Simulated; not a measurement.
# TiTeSe: the cost of one run

Method: DFT PBE, scalar-relativistic, plane waves, PAW.

## Step 1: The system as given

It takes space group P4/mmm (No. 123, tetragonal). Conventional cell: a = 4.026 Å, b = 4.026 Å, c = 4.246 Å, α = 90.00°, β = 90.00°, γ = 90.00°. Ti (site symmetry 4/mmm) is surrounded by 4 Se at 2.85 Å. Around Te (site symmetry 4/mmm) lie 2 Se at 2.12 Å. Se (site symmetry 4/mmm) has 2 Te at 2.12 Å and 4 Ti at 2.85 Å as nearest neighbours.

Structure file:

```xyz
3
Lattice="4.0257 0.0000 0.0000 0.0000 4.0257 0.0000 0.0000 0.0000 4.2459" Properties=species:S:1:pos:R:3 pbc="T T T"
Ti    0.0000    0.0000    0.0000
Te    2.0128    2.0128    2.1229
Se    2.0128    2.0128    0.0000
```

A structure generator made this guess: species swapped into a database cell of MgNiH (P4/mmm, No. 123), with Ti on the Mg sites, Te on the Ni sites and Se on the H sites. Its size is a rough estimate.

## Step 2: Probe: one point on a coarse mesh

Contents of input.yaml:

```yaml
crystal:
  lattice:
    - [4.02568673, 0.0, 0.0]
    - [0.0, 4.02568673, 0.0]
    - [0.0, 0.0, 4.24587507]
  atoms:
    - { symbol: Ti, position: [0.0, 0.0, 0.0], spin: 1.0 }
    - { symbol: Te, position: [0.5, 0.5, 0.5] }
    - { symbol: Se, position: [0.5, 0.5, 0.0] }
basis:
  ecutwfc: 420
kpoints:
  mp_grid: { grid: [4, 4, 4] }
hamiltonian:
  xc: pbe
scf:
  occupations: { method: gaussian, width: 0.1 }
  lower_state_search: "off"
output:
  forces: true
  stress: true
  eigenvalues: true
  populations: true
magnetization:
  spin_polarized: true
```

Command:

```sh
$ dft run input.yaml --threads 1 --pin off --max-ram 2560MiB --backend cpu --events-out ev --progress --plain --runs-dir out
```

**Question.** How long does this run take on 1 thread of Intel Xeon Platinum 8375C at 2.90GHz (Ice Lake), shared host, and how much memory does it need?

About 6.8 s, with a peak of 0.44 GiB.
